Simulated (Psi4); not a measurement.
# HF/def2-TZVPP (core potential, sweep point 4) run of HI (hydrogen iodide)

What is the vertical electron affinity of HI (hydrogen iodide) at HF/def2-TZVPP (core potential, sweep point 4)? 

The calculation is run with Psi4 1.11.

### Step 1. The molecule

HI has 2 atoms, charge 0, and is taken as a singlet. As SMILES, `I`. The coordinates come from a PBE0-D4/def2-TZVP relaxation.

Bond lengths: I1–H2 1.610 Å.

### Step 2. A single-point energy at HF/def2-TZVPP (core potential, sweep point 4)

calc.inp

```
memory 1600 MB

molecule {
  0 1
  I     -0.683900     0.245800    -0.346200
  H      0.683900    -0.245800     0.346200
  units angstrom
  symmetry c1
}

set puream true
set scf_type pk

e_tot = energy("scf/def2-TZVPP")
print_variables()
```

Command:

```console
$ psi4 -i calc.inp -o calc.out -n 1
```

calc.out:

```text
[...]
    !!!  WARNING: ECP capability is in beta. Please check occupations closely.  !!!
[...]
  Running in c1 symmetry.
[...]
  Nuclear repulsion =    8.217251164594737
[...]
  Multiplicity = 1
[...]
  Nalpha       = 13
  Nbeta        = 13
[...]
    Number of basis functions: 64
[...]
   @RHF iter   1:  -297.15614276306508   -2.97594e+00   7.96039e-03 DIIS/ADIIS
[...]
   @RHF iter   7:  -297.24256973265966   -7.80016e-08   5.83123e-07 DIIS
[...]
    Orbital Energies [Eh]
    ---------------------
    Doubly Occupied:
       1A     -7.747895     2A     -5.602099     3A     -5.593058
       4A     -5.593058     5A     -2.298780     6A     -2.293278
       7A     -2.293278     8A     -2.283484     9A     -2.283484
      10A     -0.914988    11A     -0.531382    12A     -0.386739
      13A     -0.386739
[...]
  @RHF Final Energy:  -297.24256973265966
   => Energetics <=
    Nuclear Repulsion Energy =              8.2172511645947370
    One-Electron Energy =                -534.5031266952096303
    Two-Electron Energy =                 229.0433057979552132
    Total Energy =                       -297.2425697326597174
[...]
 Multipole Moments:
 ------------------------------------------------------------------------------------
     Multipole            Electronic (a.u.)      Nuclear  (a.u.)        Total (a.u.)
 ------------------------------------------------------------------------------------
 L = 1.  Multiply by 2.5417464519 to convert [e a0] to [Debye]
 Dipole X            :          0.0000000           -0.0000000            0.0000000
 Dipole Y            :          0.0000000            0.0000000            0.0000000
 Dipole Z            :         -2.1994473            2.4191337            0.2196864
 Magnitude           :                                                    0.2196864
[...]
```

It took 2 s on 1 thread of AMD EPYC 9R45 (Zen 5), shared host; peak memory 0.23 GiB.

### Step 3. The doublet anion at the same level

job.inp

```
memory 1.6 GB

molecule geom {
  -1 2
  I     -0.683900     0.245800    -0.346200
  H      0.683900    -0.245800     0.346200
  symmetry c1
}

set {
  basis     def2-TZVPP
  reference uhf
  puream    true
  scf_type  pk
  maxiter   150
}

E = energy("hf")
print_variables()
```

Command:

```console
$ psi4 -i job.inp -o job.out -n 1
```

job.out:

```text
[...]
    !!!  WARNING: ECP capability is in beta. Please check occupations closely.  !!!
[...]
  Running in c1 symmetry.
[...]
  Nuclear repulsion =    8.217251164594737
[...]
  Multiplicity = 2
[...]
  Nalpha       = 14
  Nbeta        = 13
[...]
    Number of basis functions: 64
[...]
   @UHF iter   1:  -296.99303686919166   -2.81284e+00   9.77304e-03 ADIIS/DIIS
[...]
   @UHF iter   9:  -297.17343767733996   -1.11433e-07   9.26520e-07 DIIS
[...]
   @S^2 Observed:                7.623873462E-01
[...]
    Orbital Energies [Eh]
    ---------------------
    Alpha Occupied:
       1A     -7.491102     2A     -5.343048     3A     -5.336844
       4A     -5.336844     5A     -2.040540     6A     -2.034631
       7A     -2.034631     8A     -2.029066     9A     -2.029066
      10A     -0.676218    11A     -0.316896    12A     -0.155603
      13A     -0.155603    14A      0.048869
    Alpha Virtual:
      15A      0.422880    16A      0.456702    17A      0.456702
      18A      0.498210    19A      0.559291    20A      0.559291
      21A      0.573233    22A      0.573233    23A      0.764230
      24A      0.842849    25A      1.086796    26A      1.086796
[...]
  @UHF Final Energy:  -297.17343767733996
   => Energetics <=
    Nuclear Repulsion Energy =              8.2172511645947370
    One-Electron Energy =                -541.0160586412921475
    Two-Electron Energy =                 235.6253697993574860
    Total Energy =                       -297.1734376773399617
  UHF NO Occupations:
  HONO-2 :   12  A 1.9997941
  HONO-1 :   13  A 1.9942659
[...]
 Multipole Moments:
 ------------------------------------------------------------------------------------
     Multipole            Electronic (a.u.)      Nuclear  (a.u.)        Total (a.u.)
 ------------------------------------------------------------------------------------
 L = 1.  Multiply by 2.5417464519 to convert [e a0] to [Debye]
 Dipole X            :         -0.0000001           -0.0000000           -0.0000001
 Dipole Y            :         -0.0000000            0.0000000           -0.0000000
 Dipole Z            :         -2.7838030            2.4191337           -0.3646692
 Magnitude           :                                                    0.3646692
[...]
```

Run time: 1.8 s. Hardware: 1 thread of AMD EPYC 9R45 (Zen 5), shared host; peak memory 0.23 GiB.

### Step 4. Summary of results

At HF/def2-TZVPP (core potential, sweep point 4):

| quantity | value |
| --- | --- |
| singlet HI: total energy | -297.24257 Eh |
| singlet HI: dipole moment | 0.56 D |
| singlet HI: HOMO energy | -10.52 eV |
| singlet HI: LUMO energy | 2.38 eV |
| singlet HI: HOMO–LUMO gap | 12.90 eV |
| doublet anion: total energy | -297.17344 Eh |
| doublet anion: HOMO energy (highest over α and β) | 1.33 eV |
| doublet anion: LUMO energy (lowest over α and β) | 9.37 eV |
| doublet anion: ⟨S²⟩ | 0.762 |
| vertical electron affinity (to the doublet anion) | -1.881 eV |

**Reading.** The anion lies 1.88 eV (43 kcal/mol) above the neutral: the electron isn't bound at this level, and such a value depends on the basis. Without diffuse functions anions come out too high. Hartree–Fock misses the correlation that binds many anions. The HOMO (doublet anion) lies at positive energy, 1.33 eV: the electron is unbound at this level or held by a compact basis; values depend on the basis.
